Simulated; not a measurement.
# NiGeO3: a trial structure relaxed

Where does this trial cell of NiGeO3 go when cell and atoms are let free?

Program: an electronic-structure code. Level of theory: DFT PBE, scalar-relativistic, plane waves, PAW. These are calculated values, not measurements.

1 further run of the same task is left out (it didn't finish).

### Step 1. Starting point

It takes space group P4/mmm (No. 123, tetragonal). The conventional cell has a = 3.575 Å, b = 3.575 Å, c = 4.916 Å, α = 90.00°, β = 90.00°, γ = 90.00°. Ni (site symmetry 4/mmm) has 2 O at 2.46 Å and 4 Ge at 2.53 Å as nearest neighbours. Ge (site symmetry 4/mmm) is surrounded by 2 O at 1.90 Å. O (site symmetry 4mm) is surrounded by 1 O at 1.13 Å. Around O (site symmetry 4/mmm) lie 2 Ni at 2.46 Å.

Coordinates:

```xyz
5
Lattice="3.5748 0.0000 0.0000 0.0000 3.5748 0.0000 0.0000 0.0000 4.9158" Properties=species:S:1:pos:R:3 pbc="T T T"
Ni    1.7874    1.7874    0.0000
Ge    0.0000    0.0000    0.0000
O     0.0000    0.0000    1.8951
O     0.0000    0.0000    3.0207
O     1.7874    1.7874    2.4579
```

The cell is invented: random cell by space group and Wyckoff sites (P4/mmm, No. 123). Lengths come from tabulated atomic sizes and are only a guess.

### Step 2. Probe: one point on a coarse mesh

Contents of input.yaml:

```yaml
crystal:
  lattice:
    - [3.57476975, 0.0, 0.0]
    - [0.0, 3.57476975, 0.0]
    - [0.0, 0.0, 4.91578827]
  atoms:
    - { symbol: Ni, position: [0.5, 0.5, 0.0], spin: 2.0 }
    - { symbol: Ge, position: [0.0, 0.0, 0.0] }
    - { symbol: O, position: [0.0, 0.0, 0.3855079] }
    - { symbol: O, position: [0.0, 0.0, 0.6144921] }
    - { symbol: O, position: [0.5, 0.5, 0.5] }
basis:
  ecutwfc: 420
kpoints:
  mp_grid: { grid: [6, 6, 4] }
hamiltonian:
  xc: pbe
scf:
  occupations: { method: gaussian, width: 0.1 }
  lower_state_search: "off"
output:
  forces: true
  stress: true
  eigenvalues: true
  populations: true
magnetization:
  spin_polarized: true
```

On the command line:

```sh
$ dft run input.yaml --threads 1 --pin off --max-ram 2560MiB --backend cpu --events-out ev --progress --plain --runs-dir out
```

Output, shortened:

```text
[...]
SCF converged after 28 iterations
Magnetization: 2.3700 μB (26.1850 up, 23.8150 down)
Absolute magnetization: 2.6133 μB (∫|ρ↑−ρ↓|, with the PAW one-centre terms)
Spin contamination: 0.0368 ħ² per cell (⟨S²⟩ above its minimum at these occupations)
Per-site moments (μB) at R_I (Å): [(0.4730295717810288, 1.0138813306875), (-0.012603362126476336, 0.7817185252850873), (0.2374489414667437, 0.4643256108048253), (0.23744894146674375, 0.4643256108048253), (1.0368070715583326, 1.0138813306875)]
Free energy (F): -11825.062191 eV
[...]
E sigma→0 (E₀):  -11825.048639 eV
Entropy (-TS):   -0.027103 eV (-5.421 meV/atom)
Fermi energy:    7.861459 eV
[...]
--- Forces (eV/Å), atoms counted from 1 ---
  atom   1  Ni     0.00000000     0.00000000     0.00000000
  atom   2  Ge    -0.00000000    -0.00000000     0.00000000
  atom   3  O     -0.00000000     0.00000000    -8.78436927
  atom   4  O     -0.00000000     0.00000000     8.78436927
  atom   5  O      0.00000000     0.00000000     0.00000000
[...]
--- Stress (GPa, compression-positive) ---
        2.663046       0.000000       0.000000
        0.000000       2.663046       0.000000
        0.000000       0.000000      33.710579
  P = ⅓ Tr σ = 13.0122 GPa (130.122 kbar)
--- Band table (eV; the first three rows and the last of 60) ---
[...]
--- Löwdin populations: 5 sites ---
  site symbol       q [e]    m [muB]
     0     Ni     17.3368     0.4459
     1     Ge     13.8424    -0.1227
     2      O      5.9770     0.4734
     3      O      5.9770     0.4734
     4      O      6.5731     1.1186
  spilling = 0.005874 (of n_electrons = 50.000000)
```

Wall time 13 s (1 thread of Intel Xeon Platinum 8375C at 2.90GHz (Ice Lake), shared host); peak memory 0.46 GiB.

By site:

```
atom  moment in the atom's sphere (μB)  Löwdin electrons
 Ni1                              0.47             17.34
 Ge2                             -0.01             13.84
  O3                              0.24              5.98
  O4                              0.24              5.98
  O5                              1.04              6.57
```

The Löwdin counts miss 0.29 of the 50 electrons, which the atomic orbitals do not span, so they are no charges.

Read-out: pressure 13.0 GPa, largest force 8.78 eV/Å, gap on this mesh none (metal). A guess like this is first relaxed loosely on the coarse mesh.

### Step 3. Rough relaxation on the coarse mesh

input.yaml, as its differences from that of step 2:

```diff
@@ -27 +27,6 @@
   spin_polarized: true
+relax:
+  adjacent_minimum: "off"
+  f_tol: 0.04
+  max_steps: 70
+  cell: { stress_tol: 0.4 }
```

On the command line:

```sh
$ dft run input.yaml --threads 1 --pin off --max-ram 2560MiB --backend cpu --events-out ev --progress --plain --runs-dir out
```

Output:

```text
Warning: RAYON_NUM_THREADS=1 ignored (pool sized by the plan → 1); use --threads N
Engine: dft, x86_64-unknown-linux-gnu
Pseudopotentials: kind: paw
Pseudopotential: Ni, paw, valence charge 18, recommended cutoff 420 eV (normal), Ni.paw
Pseudopotential: Ge, paw, valence charge 14, recommended cutoff 420 eV (normal), Ge.paw
Pseudopotential: O, paw, valence charge 6, recommended cutoff 420 eV (normal), O.paw
Functional definition: PBE
  parameter kappa = 0.804
  parameter beta = 0.06672455060314922
  exchange = pbe_x(kappa = kappa, mu = beta*pi^2/3)
  correlation = pbe_c(beta = beta)
Crystal: 5 atoms, lattice volume = 62.819 Å³
Basis set: ecut = 420 eV, 1205 PW (Γ), exchange–correlation on 48×48×72 points (8 copies of the dense FFT grid, shifted against one another)
Bands: 32, of which v1, the nominal top of the filled ones, is band 25 counted from 1 (24 counted from 0)
Symmetry: 16 space group operations
Space group: P4/mmm (ITA 123), of the structure as read, at distance tolerance 4.0e-5 Å
Magnetic group: BNS 123.339 (UNI 999), of the structure as read, at distance tolerance 4.0e-5 Å
k-points: 30 of 144
Non-local potential: Ni, projectors of the file, l = 0: 3, l = 1: 2, l = 2: 3, l = 3: 1
Non-local potential: Ge, projectors of the file, l = 0: 2, l = 1: 2, l = 2: 3, l = 3: 1
Non-local potential: O, projectors of the file, l = 0: 2, l = 1: 2, l = 2: 1
PAW form: soft (Blöchl's): semilocal exchange-correlation on the pseudo side does not see the compensation charge
PAW one-centre angular grid: Ni, 590 points (default); XC on 64 Gauss nodes
PAW one-centre angular grid: Ge, 590 points (default); XC on 64 Gauss nodes
PAW one-centre angular grid: O, 110 points (default); XC on 64 Gauss nodes
Initial density: superposition of atomic densities (chi_scale 0.1, normalization cell, long waves kept (reshape's long-wave potential 0.67 eV rms))
Starting moments: Σ|m| = 2 μB on 1 of 5 sites
Initial wavefunctions: pseudopotential atomic-orbital guess
Functional: x = pbe(κ = 0.804, μ = 0.2195149727645171), c = pbe(β = 0.06672455060314922)
SCF iter   1: F=—  HF=-11854.799225 eV  |F-HF|=—  |Δ(HF+E_count)|=         —  Δρ=3.10e-1 (↑1.37e-1 ↓3.10e-1)  dr2=1.75e2  dr2_m=7.60e0  M=0.037 μB ∫|m|=0.142 μB  β_m=0.30  ethr=3.10e-3  ⟨swp⟩=6.3  Hψ=8043  notcnv=0
preconditioner: auto → Kerker (q_TF=auto, 2.626 Å⁻¹)  [metal: Δε(μ)=0.035 eV  Ē_g=17.969 eV  σ=0.100 eV  W_gap=0.19  n_scr=20 (ndim 8)  ℏωp=30.4 eV  f_vac=0.008  D(μ)=2.64/eV (n_scr^D=20)]
spin=Collinear: Kerker preconditioning applied to the charge; magnetization (m = ρ↑ − ρ↓) channel mixes plain (no charge-response kernel on spin).
SCF iter   2: F=—  HF=-11831.347302 eV  |F-HF|=—  |Δ(HF+E_count)|=    2.35e1  Δρ=1.54e-1 (↑1.02e-1 ↓1.54e-1)  dr2=4.31e1  dr2_m=5.51e0  M=0.338 μB ∫|m|=0.389 μB  β_m=0.30  ethr=3.10e-3  ⟨swp⟩=4.0  Hψ=5336  notcnv=0  defer=91
Mixer restart at iter 2: flushing history
spin-set hold released at iteration 2 (the charge has settled, or the pull on large starting moments outlasts its swing): the magnetisation degrees of freedom join the quasi-Newton model from the next iteration; the mixer history was flushed
SCF iter   3: F=—  HF=-11827.835123 eV  |F-HF|=—  |Δ(HF+E_count)|=    3.51e0  Δρ=1.26e-1 (↑1.13e-1 ↓1.26e-1)  dr2=3.74e1  dr2_m=2.27e0  M=0.596 μB ∫|m|=0.637 μB  β_m=0.32  ethr=3.10e-3  ⟨swp⟩=3.2  Hψ=4050  notcnv=0  defer=111
SCF iter   4: F=—  HF=-11828.082695 eV  |F-HF|=—  |Δ(HF+E_count)|=   2.48e-1  Δρ=9.86e-2 (↑9.86e-2 ↓9.01e-2)  dr2=2.59e1  dr2_m=7.26e-1  M=0.694 μB ∫|m|=0.770 μB  β_m=0.29  ethr=3.10e-3  ⟨swp⟩=3.5  Hψ=3814  notcnv=0  defer=65
SCF iter   5: F=—  HF=-11825.280133 eV  |F-HF|=—  |Δ(HF+E_count)|=    2.80e0  Δρ=5.78e-2 (↑5.78e-2 ↓5.46e-2)  dr2=6.56e0  dr2_m=9.90e-2  M=0.843 μB ∫|m|=0.897 μB  β_m=0.59  ethr=3.10e-3  ⟨swp⟩=3.0  Hψ=4349  notcnv=0  defer=86
SCF iter   6: F=—  HF=-11826.266749 eV  |F-HF|=—  |Δ(HF+E_count)|=   9.87e-1  Δρ=1.21e-1 (↑8.43e-2 ↓1.21e-1)  dr2=3.19e1  dr2_m=4.14e-1  M=0.709 μB ∫|m|=0.720 μB  β_m=0.51  ethr=3.10e-3  ⟨swp⟩=2.8  Hψ=3692  notcnv=0  defer=93  recentre
SCF iter   7: F=—  HF=-11825.344880 eV  |F-HF|=—  |Δ(HF+E_count)|=   9.22e-1  Δρ=1.12e-1 (↑6.69e-2 ↓1.12e-1)  dr2=1.63e1  dr2_m=5.09e-1  M=1.510 μB ∫|m|=1.558 μB  β_m=0.37  ethr=3.10e-3  ⟨swp⟩=3.1  Hψ=3757  notcnv=0  defer=73
SCF iter   8: F=—  HF=-11825.239359 eV  |F-HF|=—  |Δ(HF+E_count)|=   1.06e-1  Δρ=8.42e-2 (↑2.73e-2 ↓8.42e-2)  dr2=8.67e0  dr2_m=5.70e-1  M=1.310 μB ∫|m|=1.394 μB  β_m=0.41  ethr=3.10e-3  ⟨swp⟩=2.5  Hψ=3267  notcnv=0  defer=95
SCF iter   9: F=—  HF=-11825.150910 eV  |F-HF|=—  |Δ(HF+E_count)|=   8.84e-2  Δρ=7.92e-2 (↑2.68e-2 ↓7.92e-2)  dr2=5.20e0  dr2_m=9.92e-1  M=2.156 μB ∫|m|=2.261 μB  β_m=0.70  ethr=3.10e-3  ⟨swp⟩=2.0  Hψ=2541  notcnv=0  defer=81
SCF iter  10: F=—  HF=-11825.513419 eV  |F-HF|=—  |Δ(HF+E_count)|=   3.63e-1  Δρ=9.32e-2 (↑3.23e-2 ↓9.32e-2)  dr2=8.88e0  dr2_m=1.08e0  M=2.564 μB ∫|m|=2.658 μB  β_m=0.85  ethr=3.10e-3  ⟨swp⟩=1.3  Hψ=1900  notcnv=0  defer=80
SCF iter  11: F=—  HF=-11825.445034 eV  |F-HF|=—  |Δ(HF+E_count)|=   6.84e-2  Δρ=7.73e-2 (↑2.22e-2 ↓7.73e-2)  dr2=6.90e0  dr2_m=6.23e-1  M=2.633 μB ∫|m|=2.743 μB  β_m=0.28  ethr=3.10e-3  ⟨swp⟩=2.1  Hψ=2299  notcnv=0  defer=80
SCF iter  12: F=—  HF=-11825.237865 eV  |F-HF|=—  |Δ(HF+E_count)|=   2.07e-1  Δρ=5.32e-2 (↑1.82e-2 ↓5.32e-2)  dr2=4.23e0  dr2_m=1.88e-1  M=2.619 μB ∫|m|=2.753 μB  β_m=0.10  ethr=3.10e-3  ⟨swp⟩=1.5  Hψ=2293  notcnv=0  defer=80
SCF iter  13: F=—  HF=-11824.925681 eV  |F-HF|=—  |Δ(HF+E_count)|=   3.12e-1  Δρ=1.96e-2 (↑1.96e-2 ↓1.68e-2)  dr2=2.52e-1  dr2_m=1.35e-1  M=2.457 μB ∫|m|=2.620 μB  β_m=0.35  ethr=3.10e-3  ⟨swp⟩=2.1  Hψ=2493  notcnv=0  defer=83
SCF iter  14: F=—  HF=-11825.030651 eV  |F-HF|=—  |Δ(HF+E_count)|=   1.05e-1  Δρ=1.72e-2 (↑6.55e-3 ↓1.72e-2)  dr2=1.22e-1  dr2_m=6.99e-2  M=2.354 μB ∫|m|=2.507 μB  β_m=0.66  ethr=5.03e-4  ⟨swp⟩=2.0  Hψ=2905  notcnv=0  defer=89
SCF iter  15: F=—  HF=-11825.042828 eV  |F-HF|=—  |Δ(HF+E_count)|=   1.22e-2  Δρ=7.75e-3 (↑7.75e-3 ↓3.84e-3)  dr2=7.02e-2  dr2_m=6.13e-3  M=2.415 μB ∫|m|=2.614 μB  β_m=0.69  ethr=2.44e-4  ⟨swp⟩=1.9  Hψ=2417  notcnv=0  defer=89
SCF iter  16: F=—  HF=-11825.068401 eV  |F-HF|=—  |Δ(HF+E_count)|=   2.56e-2  Δρ=1.84e-2 (↑8.04e-3 ↓1.84e-2)  dr2=3.37e-1  dr2_m=4.32e-2  M=2.385 μB ∫|m|=2.599 μB  β_m=0.54  ethr=1.40e-4  ⟨swp⟩=2.0  Hψ=3054  notcnv=0  defer=91  recentre
SCF iter  17: F=—  HF=-11825.060061 eV  |F-HF|=—  |Δ(HF+E_count)|=   8.34e-3  Δρ=5.71e-3 (↑1.41e-3 ↓5.71e-3)  dr2=2.02e-2  dr2_m=6.08e-3  M=2.402 μB ∫|m|=2.633 μB  β_m=0.77  ethr=1.40e-4  ⟨swp⟩=2.0  Hψ=2558  notcnv=0  defer=88
SCF iter  18: F=—  HF=-11825.063477 eV  |F-HF|=—  |Δ(HF+E_count)|=   3.42e-3  Δρ=7.35e-3 (↑1.83e-3 ↓7.35e-3)  dr2=5.03e-2  dr2_m=5.17e-3  M=2.405 μB ∫|m|=2.644 μB  β_m=0.88  ethr=4.04e-5  ⟨swp⟩=1.5  Hψ=1961  notcnv=0  defer=88
SCF iter  19: F=—  HF=-11825.062921 eV  |F-HF|=—  |Δ(HF+E_count)|=   5.56e-4  Δρ=4.24e-3 (↑2.57e-3 ↓4.24e-3)  dr2=2.14e-2  dr2_m=1.49e-3  M=2.373 μB ∫|m|=2.612 μB  β_m=0.65  ethr=4.04e-5  ⟨swp⟩=2.0  Hψ=2379  notcnv=0  defer=88
SCF iter  20: F=—  HF=-11825.062364 eV  |F-HF|=—  |Δ(HF+E_count)|=   5.57e-4  Δρ=2.44e-3 (↑1.65e-3 ↓2.44e-3)  dr2=7.85e-3  dr2_m=4.90e-4  M=2.374 μB ∫|m|=2.614 μB  β_m=0.78  ethr=4.04e-5  ⟨swp⟩=1.0  Hψ=1992  notcnv=0  defer=88
SCF iter  21: F=—  HF=-11825.062234 eV  |F-HF|=—  |Δ(HF+E_count)|=   1.30e-4  Δρ=9.39e-4 (↑7.35e-4 ↓9.39e-4)  dr2=1.48e-3  dr2_m=3.59e-5  M=2.371 μB ∫|m|=2.611 μB  β_m=0.65  ethr=1.57e-5  ⟨swp⟩=1.0  Hψ=1832  notcnv=0  defer=88
SCF iter  22: F=—  HF=-11825.062168 eV  |F-HF|=—  |Δ(HF+E_count)|=   6.55e-5  Δρ=5.20e-4 (↑1.00e-4 ↓5.20e-4)  dr2=2.23e-4  dr2_m=2.83e-5  M=2.372 μB ∫|m|=2.613 μB  β_m=0.74  ethr=2.96e-6  ⟨swp⟩=1.1  Hψ=1850  notcnv=0  defer=88
SCF iter  23: F=—  HF=-11825.062171 eV  |F-HF|=—  |Δ(HF+E_count)|=   3.22e-6  Δρ=3.75e-4 (↑1.67e-4 ↓3.75e-4)  dr2=1.49e-4  dr2_m=7.87e-6  M=2.371 μB ∫|m|=2.612 μB  β_m=0.79  ethr=4.46e-7  ⟨swp⟩=1.0  Hψ=1832  notcnv=0  defer=88
SCF iter  24: F=—  HF=-11825.062165 eV  |F-HF|=—  |Δ(HF+E_count)|=   6.38e-6  Δρ=6.25e-5 (↑3.95e-5 ↓6.25e-5)  dr2=5.65e-6  dr2_m=3.86e-7  M=2.370 μB ∫|m|=2.611 μB  β_m=0.80  ethr=2.97e-7  ⟨swp⟩=1.0  Hψ=1850  notcnv=0  defer=88
SCF iter  25: F=—  HF=-11825.062191 eV  |F-HF|=—  |Δ(HF+E_count)|=   2.60e-5  Δρ=7.62e-5 (↑2.73e-5 ↓7.62e-5)  dr2=6.45e-6  dr2_m=5.81e-7  M=2.370 μB ∫|m|=2.611 μB  β_m=0.80  ethr=1.13e-8  ⟨swp⟩=1.8  Hψ=2110  notcnv=0  defer=88
SCF iter  26: F=—  HF=-11825.062191 eV  |F-HF|=—  |Δ(HF+E_count)|=   8.74e-8  Δρ=1.71e-5 (↑6.55e-6 ↓1.71e-5)  dr2=3.00e-7  dr2_m=3.04e-8  M=2.370 μB ∫|m|=2.611 μB  β_m=0.81  ethr=1.13e-8  ⟨swp⟩=1.0  Hψ=1834  notcnv=0  defer=88
SCF iter  27: F=-11825.062191 eV  HF=-11825.062191 eV  |F-HF|=2.08e-8  |Δ(HF+E_count)|=   4.52e-9  Δρ=4.74e-6 (↑2.23e-6 ↓4.74e-6)  dr2=2.50e-8  dr2_m=1.77e-9  M=2.370 μB ∫|m|=2.611 μB  ethr=2.00e-10  ⟨swp⟩=9.4  Hψ=9306  notcnv=0
SCF 1 converged in 27 iterations: F = -11825.062191 eV  dr2 = 2.50e-8
relax step   1: F+E_penalty+E_count = -11825.06219091 eV  Δ(F+E_penalty+E_count) = +0.000e0 eV  max|allowed force component| = 8.784e0 eV/Å  Δτ_max = 0.0000 Å  P = +13.012 GPa  Ω = 62.819 Å³  (27 SCF iters, dr2 threshold 1.00e-7 eV, accepted)
[... from here on, the SCF cycles and remarks between the steps are left out ...]
relax step   2: F+E_penalty+E_count = -11825.54114714 eV  Δ(F+E_penalty+E_count) = -4.790e-1 eV  max|allowed force component| = 3.227e0 eV/Å  Δτ_max = 0.0252 Å  P = +4.111 GPa  Ω = 65.476 Å³  energy of the carried Pulay correction = -1.056e-2 eV  (18 SCF iters, dr2 threshold 5.00e-7 eV, accepted)
relax step   3: F+E_penalty+E_count = -11825.63604760 eV  Δ(F+E_penalty+E_count) = -9.490e-2 eV  max|allowed force component| = 1.231e0 eV/Å  Δτ_max = 0.0156 Å  P = +0.816 GPa  Ω = 66.489 Å³  energy of the carried Pulay correction = -1.448e-2 eV  (17 SCF iters, dr2 threshold 5.00e-7 eV, accepted)
relax step   4: F+E_penalty+E_count = -11825.65456457 eV  Δ(F+E_penalty+E_count) = -1.852e-2 eV  max|allowed force component| = 3.971e-1 eV/Å  Δτ_max = 0.0101 Å  P = -0.139 GPa  Ω = 66.501 Å³  energy of the carried Pulay correction = -1.452e-2 eV  (13 SCF iters, dr2 threshold 5.00e-7 eV, accepted)
relax step   5: F+E_penalty+E_count = -11825.65974005 eV  Δ(F+E_penalty+E_count) = -5.175e-3 eV  max|allowed force component| = 3.469e-2 eV/Å  Δτ_max = 0.0076 Å  P = +0.060 GPa  Ω = 66.097 Å³  energy of the carried Pulay correction = -1.297e-2 eV  (15 SCF iters, dr2 threshold 5.00e-7 eV, accepted)
relax step   6: F+E_penalty+E_count = -11825.66023611 eV  Δ(F+E_penalty+E_count) = -4.961e-4 eV  max|allowed force component| = 3.478e-3 eV/Å  Δτ_max = 0.0020 Å  P = +0.093 GPa  Ω = 66.190 Å³  energy of the carried Pulay correction = -1.333e-2 eV  (12 SCF iters, dr2 threshold 5.00e-7 eV, accepted)
relax step   7: F+E_penalty+E_count = -11825.67634504 eV  Δ(F+E_penalty+E_count) = -1.611e-2 eV  max|allowed force component| = 7.770e-4 eV/Å  Δτ_max = 0.0000 Å  P = +0.469 GPa  Ω = 66.190 Å³  stress off target by 6.81e-1 GPa  SCF on the basis re-selected at this cell (its energy is not comparable with the rows above)  (13 SCF iters)
relax step   8: F+E_penalty+E_count = -11825.67563146 eV  Δ(F+E_penalty+E_count) = +7.136e-4 eV  max|allowed force component| = 4.573e-3 eV/Å  Δτ_max = 0.0022 Å  P = +0.154 GPa  Ω = 66.862 Å³  energy of the carried Pulay correction = -3.126e-3 eV  (14 SCF iters, dr2 threshold 5.00e-7 eV, accepted)
relax step   9: F+E_penalty+E_count = -11825.67922671 eV  Δ(F+E_penalty+E_count) = -3.595e-3 eV  max|allowed force component| = 4.017e-3 eV/Å  Δτ_max = 0.0000 Å  P = +0.192 GPa  Ω = 66.862 Å³  stress off target by 2.96e-1 GPa  SCF on the basis re-selected at this cell (its energy is not comparable with the rows above)  (9 SCF iters)
basis re-selected at this cell: Δ(F+E_penalty+E_count) = -3.595e-3 eV, ΔP = +0.038 GPa vs the last step (what re-selecting the basis moved, of the pressure what is left beyond the Pulay correction that the steps carried, after the strain that the cell walked since its last selection, with what the two solves' SCF thresholds leave and, on support functions, any second-order correction that the steps lacked; it is no measure of the basis error at this ecutwfc). This SCF's stress stands 2.96e-1 GPa from its target on what of the cell is left free (relax.cell.stress_tol is 4.00e-1 GPa) and its largest allowed force component is 4.02e-3 eV/Å (relax.f_tol is 4.00e-2 eV/Å): within both
SCF converged after 9 iterations
Magnetization: 2.3743 μB (26.1872 up, 23.8128 down)
Absolute magnetization: 2.5254 μB (∫|ρ↑−ρ↓|, with the PAW one-centre terms)
Spin contamination: 0.0270 ħ² per cell (⟨S²⟩ above its minimum at these occupations)
Per-site moments (μB) at R_I (Å): [(0.6479465998779328, 1.0412968579076411), (-0.004475599771283175, 0.7762510084790857), (0.12510067966169405, 0.5300916988571105), (0.125100679661694, 0.5300916988571105), (1.347033112312674, 1.0412968579076411)]
Free energy (F): -11825.679227 eV
Harris-Foulkes:  -11825.679227 eV  (|F-HF|=1.80e-9)
Internal energy: -11825.649688 eV  (E = F + TS)
E sigma→0 (E₀):  -11825.664457 eV
Entropy (-TS):   -0.029538 eV (-5.908 meV/atom)
Fermi energy:    6.774451 eV
--- Per-component energies (eV) ---
  E_band       = -688.804672
  E_kinetic    = 905.560452
  E_local      = -8225.177327  (includes V_loc(G=0)·N_el)
  E_nonlocal   = 1211.226735
  E_hartree    = 3410.084149
  E_xc         = -372.147084
  E_vxc        = -443.444042  (∫ρ·V_xc dr)
  E_paw        = -4129.833016  (= ΣΔE_a)
  E_vpaw       = -957.142823  (= ΣTr[D̂ρ^β])
  E_aug_tail   = 0.007785  (compensation charges beyond the density's cutoff)
  E_ewald      = -4625.371383
  E_smearing   = -0.029538  (= −TS)
  E_closure    = 0.000000  (closes the sum)
  Σ components = -11825.679227   (vs F -11825.679227, Δ=0.00e0)
--- Forces (eV/Å), atoms counted from 1 ---
  atom   1  Ni     0.00000000     0.00000000     0.00000000
  atom   2  Ge     0.00000000     0.00000000     0.00000000
  atom   3  O      0.00000000     0.00000000    -0.00401727
  atom   4  O      0.00000000     0.00000000     0.00401727
  atom   5  O     -0.00000000     0.00000000     0.00000000
  max |Σ_I F_I| component: 3.16e-30 eV/Å
--- Stress (GPa, compression-positive) ---
        0.295819       0.000000       0.000000
        0.000000       0.295819       0.000000
        0.000000       0.000000      -0.015417
  P = ⅓ Tr σ = 0.1921 GPa (1.921 kbar)
--- Band table (eV; the first three rows and the last of 60) ---
  k-point 0 ↑: bands = ["-96.2529", "-56.7966", "-56.6007", "-56.6007", "-18.5310", "-17.7433", "-17.7433", "-17.6556", "-17.6458", "-17.4376", "-10.7049", "-9.3393", "-4.9085", "0.3533", "0.3533", "2.1443", "3.7944", "4.6629", "4.6629", "4.8990", "5.1981", "5.2935", "5.2935", "5.5300", "6.2321", "6.2321", "9.0371", "9.0371", "9.6583", "12.1608", "14.5983", "14.8709"]
[... 3 lines left out ...]
--- Relaxed structure (7 steps of the walk, 7 accepted, 2 SCFs on fresh bases) ---
  F+E_penalty+E_count = -11825.67922671 eV   max|allowed force component| = 4.017e-3 eV/Å   (the final SCF, on the basis selected at the relaxed cell)
  cell:  # Å, volume = 66.8623 Å³
    - [3.6391539941098827, -3.896798704495232e-34, 0.0]
    - [-3.0308434368296247e-34, 3.6391539941098827, 0.0]
    - [0.0, 0.0, 5.048712038340078]
  atoms:
    - { symbol: Ni, position: [0.5, 0.5, -1.764440798399976e-20] }
    - { symbol: Ge, position: [9.609224794819083e-35, -4.766731090728258e-35, -1.764440798399976e-20] }
    - { symbol: O, position: [9.588179624440592e-35, 4.47209870542938e-36, 0.3727328103336774] }
    - { symbol: O, position: [9.588179624440592e-35, 4.5773245573218365e-36, 0.6272671896663228] }
    - { symbol: O, position: [0.5, 0.5, 0.5] }
--- Löwdin populations: 5 sites ---
  site symbol       q [e]    m [muB]
     0     Ni     17.3128     0.6221
     1     Ge     13.7627    -0.0560
     2      O      6.1525     0.1972
     3      O      6.1525     0.1972
     4      O      6.3846     1.4360
  spilling = 0.004698 (of n_electrons = 50.000000)
```

Wall time 75 s (1 thread of Intel Xeon Platinum 8375C at 2.90GHz (Ice Lake), shared host); peak memory 0.49 GiB.

Relaxation path:

| step | E - E(step 1) (eV/cell) | largest force component (eV/Å) | pressure (GPa) | volume (Å³) |
| --- | --- | --- | --- | --- |
| 1 | 0.0000 | 8.7845 | 13.01 | 62.82 |
| 2 | -0.4790 | 3.2268 | 4.11 | 65.48 |
| 3 | -0.5739 | 1.2310 | 0.82 | 66.49 |
| 4 | -0.5924 | 0.3971 | -0.14 | 66.50 |
| 5 | -0.5975 | 0.0347 | 0.06 | 66.10 |
| 6 | -0.5980 | 0.0035 | 0.09 | 66.19 |
| 7 | -0.6142 | 0.0008 | 0.47 | 66.19 |
| 8 | -0.6134 | 0.0046 | 0.15 | 66.86 |
| 9 | -0.6170 | 0.0040 | 0.19 | 66.86 |

Step 1 is the start. Steps 7, 9 each repeat the geometry before them on a plane-wave basis chosen anew, so the energy can jump there without any move.

|  | before | after | change |
| --- | --- | --- | --- |
| a (Å) | 3.575 | 3.639 | +1.8 % |
| b (Å) | 3.575 | 3.639 | +1.8 % |
| c (Å) | 4.916 | 5.049 | +2.7 % |
| volume (Å³/atom) | 12.56 | 13.37 | +6.4 % |
| shortest distance (Å) | 1.126 | 1.285 | +14.2 % |
| space group (0.01 Å) | P4/mmm | P4/mmm | same |

Forces and stress were held to the start's 16 operations: a distortion of lower symmetry was not tested.

Per atom:

```
atom  moment in the atom's sphere (μB)  Löwdin electrons
 Ni1                              0.65             17.31
 Ge2                              0.00             13.76
  O3                              0.13              6.15
  O4                              0.13              6.15
  O5                              1.35              6.38
```

The Löwdin counts miss 0.23 of the 50 electrons, which the atomic orbitals do not span, so they are no charges.

(Part 1 of 2 ends here.)
